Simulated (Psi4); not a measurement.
**CCSD(T)/def2-SVP (sweep point 4) run of ZnH2O (SMILES [OH][ZnH])**

Aim: the energy change on altering one bond length of ZnH2O at CCSD(T)/def2-SVP (sweep point 4), from 2 runs. 

The results are computed with Psi4 1.11.

5 further runs of the same task are left out: 5 that didn't finish.

**1. The structure to begin with**

ZnH2O has 4 atoms, charge 0, and is taken as a singlet. As SMILES, `[OH][ZnH]`. The shape is that of a PBE0-D4/def2-TZVP optimisation.

Bond lengths: O1–Zn2 1.774 Å, O1–H3 0.958 Å, Zn2–H4 1.514 Å. Angles: O1–Zn2–H4 176.0°, Zn2–O1–H3 117.8°.

**2. The energy at CCSD(T)/def2-SVP (sweep point 4)**

Input file input.dat:

```
memory 1600 mb

molecule geom {
  0 1
  O      0.383200    -0.976300     0.546000
  Zn     0.072800     0.593300    -0.221100
  H     -0.305200    -1.640400     0.498600
  H     -0.095300     1.963200    -0.843900
  symmetry c1
}

set basis def2-SVP
set puream true
set scf_type pk
set num_frozen_docc 6

e, wfn = energy('ccsd(t)', return_wfn=True)
print_variables()
```

The run is started by

```
$ psi4 input.dat output.dat -n 1
```

output.dat:

```text
[...]
  Running in c1 symmetry.
[...]
  Nuclear repulsion =   94.584574519002743
[...]
  Multiplicity = 1
[...]
  Nalpha       = 20
  Nbeta        = 20
[...]
    Number of basis functions: 55
[...]
   @RHF iter   1: -1852.10427846324319   -3.02164e+00   3.69849e-02 DIIS/ADIIS
[...]
   @RHF iter  12: -1853.51629833981315   -1.04592e-11   8.12750e-09 DIIS
[...]
    Orbital Energies [Eh]
    ---------------------
    Doubly Occupied:
       1A   -353.306940     2A    -44.378239     3A    -38.955980
       4A    -38.955722     5A    -38.951477     6A    -20.487459
       7A     -5.660316     8A     -3.868246     9A     -3.867577
      10A     -3.864572    11A     -1.227858    12A     -0.813517
      13A     -0.813332    14A     -0.813198    15A     -0.810969
      16A     -0.806577    17A     -0.589165    18A     -0.465753
      19A     -0.441670    20A     -0.431122
[...]
  @RHF Final Energy: -1853.51629833981315
   => Energetics <=
    Nuclear Repulsion Energy =             94.5845745190027429
    One-Electron Energy =               -2777.1823764812243098
    Two-Electron Energy =                 829.0815036224084906
    Total Energy =                      -1853.5162983398131473
[...]
 Multipole Moments:
 ------------------------------------------------------------------------------------
     Multipole            Electronic (a.u.)      Nuclear  (a.u.)        Total (a.u.)
 ------------------------------------------------------------------------------------
 L = 1.  Multiply by 2.5417464519 to convert [e a0] to [Debye]
 Dipole X            :         -0.2084231           -0.4117220           -0.6201451
 Dipole Y            :          1.5272550           -1.3983409            0.1289141
 Dipole Z            :         -0.7040221            0.3711492           -0.3328730
 Magnitude           :                                                    0.7155440
[...]
      * MP2 total energy                      = -1854.085174179099340
[...]
      * CCSD total energy                     = -1854.068623099462229
[...]
      * CCSD(T) total energy                  = -1854.082582121214045
[...]
```

Run time: 14 s. Hardware: 1 thread of AMD EPYC 7R43 (Zen 3), shared host; peak memory 0.24 GiB.

**3. The distorted shape**

Input file h2ozn.dat:

```
memory 1.6 GB

molecule mol {
  O      0.517676    -2.072186     1.044225
  Zn     0.207276    -0.502586     0.277125
  H     -0.170724    -2.736286     0.996825
  H     -0.095300     1.963200    -0.843900
  symmetry c1
}

set puream true
set scf_type pk
set num_frozen_docc 6

result, w = energy("ccsd(t)/def2-SVP", return_wfn=True)
```

The run is started by

```
$ psi4 -n 1 h2ozn.dat h2ozn.out
```

h2ozn.out:

```text
[...]
  Running in c1 symmetry.
[...]
  Nuclear repulsion =   89.545598925074046
[...]
  Multiplicity = 1
[...]
  Nalpha       = 20
  Nbeta        = 20
[...]
    Number of basis functions: 55
[...]
   @RHF iter   1: -1851.65266948403814   -2.94034e+00   3.72929e-02 DIIS/ADIIS
[...]
   @RHF iter  13: -1853.40978675204474    4.77485e-12   2.97470e-09 DIIS
[...]
    Orbital Energies [Eh]
    ---------------------
    Doubly Occupied:
       1A   -353.352407     2A    -44.420624     3A    -38.998925
       4A    -38.998658     5A    -38.994632     6A    -20.517979
       7A     -5.708516     8A     -3.918659     9A     -3.917990
      10A     -3.913220    11A     -1.256175    12A     -0.863368
      13A     -0.863358    14A     -0.862097    15A     -0.860341
      16A     -0.854043    17A     -0.618467    18A     -0.484250
      19A     -0.469977    20A     -0.318932
[...]
  @RHF Final Energy: -1853.40978675204474
   => Energetics <=
    Nuclear Repulsion Energy =             89.5455989250740458
    One-Electron Energy =               -2765.5255306893045599
    Two-Electron Energy =                 822.5701450121858898
    Total Energy =                      -1853.4097867520445106
[...]
 Multipole Moments:
 ------------------------------------------------------------------------------------
     Multipole            Electronic (a.u.)      Nuclear  (a.u.)        Total (a.u.)
 ------------------------------------------------------------------------------------
 L = 1.  Multiply by 2.5417464519 to convert [e a0] to [Debye]
 Dipole X            :          0.0328321           -0.5408205           -0.5079884
 Dipole Y            :         -0.4406780           -0.3462776           -0.7869556
 Dipole Z            :          0.1905624           -0.1071526            0.0834098
 Magnitude           :                                                    0.9403768
[...]
      * MP2 total energy                      = -1853.975298438038863
[...]
      * CCSD total energy                     = -1853.973727102102202
[...]
      * CCSD(T) total energy                  = -1853.990058149350943
[...]
```

Run time: 15 s. Hardware: 1 thread of AMD EPYC 7R43 (Zen 3), shared host; peak memory 0.24 GiB.

**4. Summary of results**

Level: CCSD(T)/def2-SVP (sweep point 4), 6 core orbitals frozen.

| quantity | value |
| --- | --- |
| first shape: total energy | -1854.08258 Eh |
| first shape: HOMO energy (Hartree–Fock orbitals) | -11.73 eV |
| first shape: LUMO energy (Hartree–Fock orbitals) | 2.42 eV |
| first shape: HOMO–LUMO gap (Hartree–Fock orbitals) | 14.15 eV |
| first shape: correlation energy (6 core orbitals frozen) | -566.3 mEh |
| first shape: (T) correction | -13.96 mEh |
| first shape: T1 diagnostic | 0.014 |
| distorted shape: total energy | -1853.99006 Eh |
| distorted shape: HOMO energy (Hartree–Fock orbitals) | -8.68 eV |
| distorted shape: LUMO energy (Hartree–Fock orbitals) | 0.13 eV |
| distorted shape: HOMO–LUMO gap (Hartree–Fock orbitals) | 8.81 eV |
| distorted shape: correlation energy (6 core orbitals frozen) | -580.3 mEh |
| distorted shape: (T) correction | -16.33 mEh |
| distorted shape: T1 diagnostic | 0.022 |
| energy change with the Zn2–H4 bond stretched from 1.514 to 2.725 Å | 2.518 eV |

**Reading.** One bond (distorted shape) is far stretched, which a spin-restricted single reference describes badly; perturbation theory on it can break down and give far too much correlation. With the Zn2–H4 bond stretched from 1.514 to 2.725 Å the energy rises by 2.52 eV (243 kJ/mol). The first shape isn't relaxed at this level, so the change isn't measured from a minimum. A restricted reference can't describe the breaking bond well at this length. The triples (first shape) make up 2.5 % of the correlation energy. The T1 diagnostic (distorted shape) of 0.022 is above the customary mark for such species, so a single reference may not serve. The triples (distorted shape) make up 2.8 % of the correlation energy.
